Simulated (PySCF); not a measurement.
# CH3F3Si (methyltrifluorosilane): SVWN5/6-31G(d) (spherical functions)

What is the energy change on altering one bond length of CH3F3Si (methyltrifluorosilane) at SVWN5/6-31G* (spherical functions)? The job is set up through a Python script.

The results are computed with PySCF 2.14.0.

1 further run of the same task is left out (set aside as unsound or not needed).

## (1) Starting point

The species is CH3F3Si (8 atoms), meant as a singlet with charge 0. As SMILES, `C[Si](F)(F)F`. Geometry: relaxed at PBE0-D4/def2-TZVP.

Bond lengths: C1–Si2 1.828 Å, Si2–F3 1.579 Å, Si2–F4 1.579 Å, Si2–F5 1.579 Å, C1–H6 1.092 Å, C1–H7 1.092 Å, C1–H8 1.092 Å. Some angles: C1–Si2–F3 111.8°, C1–Si2–F4 111.8°, C1–Si2–F5 111.8°, F3–Si2–F4 107.1°, F3–Si2–F5 107.1°, F4–Si2–F5 107.1°, Si2–C1–H6 110.5°, Si2–C1–H7 110.5°, Si2–C1–H8 110.5°, H6–C1–H7 108.4°.

## (2) A single-point energy at SVWN5/6-31G(d) (spherical functions)

Contents of calc.py:

```python
# C[Si](F)(F)F
from pyscf import gto, dft

mol = gto.M(
    atom=[
    ('C', (-0.805300, -0.182700, 0.524000)),
    ('Si', (0.702800, 0.141500, -0.456400)),
    ('F', (1.973400, -0.547200, 0.179200)),
    ('F', (0.569400, -0.403000, -1.932400)),
    ('F', (1.014000, 1.686000, -0.557800)),
    ('H', (-1.002200, -1.255200, 0.579500)),
    ('H', (-0.690300, 0.199900, 1.540100)),
    ('H', (-1.669800, 0.303700, 0.067900)),
],
    verbose=3,
    basis='6-31g*',
    charge=0,
    spin=0,
    max_memory=1860,
)

mf = dft.RKS(mol, xc='svwn')
mf.conv_tol = 1e-10
mf.grids.level = 5
mf.kernel()
if not mf.converged:
    mf = mf.newton().run(mf.mo_coeff, mf.mo_occ)

e_final = mf.e_tot
print('E(%s) = %.9f' % ('SVWN5', e_final))
```

The run is started by

```sh
$ OMP_NUM_THREADS=1 python calc.py
```

The program printed:

```text
converged SCF energy = -625.676179900743
E(SVWN5) = -625.676179901
```

Wall time 11 s (1 thread of Intel Xeon Platinum 8259CL at 2.50GHz (Skylake/Cascade Lake), shared host); peak memory 0.26 GiB.

## (3) The distorted shape, same level

Contents of start.xyz:

```xyz
8
CH3F3Si
C     -1.821778     0.368259     0.015521
Si    -0.313678     0.692459    -0.964879
F      1.973400    -0.547200     0.179200
F     -0.447078     0.147959    -2.440879
F     -0.002478     2.236959    -1.066279
H     -2.018678    -0.704241     0.071021
H     -1.706778     0.750859     1.031621
H     -2.686278     0.854659    -0.440579
```

Contents of job.py:

```python
from pyscf import gto, dft

mol = gto.M(
    atom='start.xyz',
    spin=0,
    max_memory=1860,
    verbose=3,
    basis='6-31g*',
)

calc0 = dft.RKS(mol)
calc0.xc = 'svwn'
calc0.conv_tol = 1e-10
calc0.grids.level = 5
calc0.kernel()
if not calc0.converged:
    calc0 = calc0.newton().run(calc0.mo_coeff, calc0.mo_occ)

e_tot = calc0.e_tot
print('E(%s) = %.9f' % ('SVWN5', e_tot))
```

The run is started by

```sh
$ OMP_NUM_THREADS=1 python job.py
```

The program printed:

```text
converged SCF energy = -625.478305455747
E(SVWN5) = -625.478305456
```

Run time: 15 s. Hardware: 1 thread of Intel Xeon Platinum 8259CL at 2.50GHz (Skylake/Cascade Lake), shared host; peak memory 0.27 GiB.

## (4) What came out

Level: SVWN5/6-31G* (spherical functions).

```
                                                          quantity          value
                                         first shape: total energy  -625.67618 Eh
                                        first shape: dipole moment         2.33 D
                                          first shape: HOMO energy       -8.67 eV
                                          first shape: LUMO energy        0.57 eV
                                        first shape: HOMO–LUMO gap        9.24 eV
                                     distorted shape: total energy  -625.47831 Eh
                                    distorted shape: dipole moment         5.86 D
                                      distorted shape: HOMO energy       -5.51 eV
                                      distorted shape: LUMO energy       -4.37 eV
                                    distorted shape: HOMO–LUMO gap        1.14 eV
energy change with the Si2–F3 bond stretched from 1.579 to 2.842 Å       5.384 eV
```

One bond (distorted shape) is far stretched, which a spin-restricted single reference describes badly; a broken-symmetry solution may lie lower. With the Si2–F3 bond stretched from 1.579 to 2.842 Å the energy rises by 5.38 eV (124 kcal/mol). The first shape isn't relaxed at this level, so the change isn't measured from a minimum. A restricted reference can't describe the breaking bond well at this length. Mulliken charges (first shape) run from -0.78 on C1 to +1.03 on Si2; they depend strongly on the basis. Mulliken charges (distorted shape) run from -0.77 on C1 to +0.94 on Si2; they depend strongly on the basis.
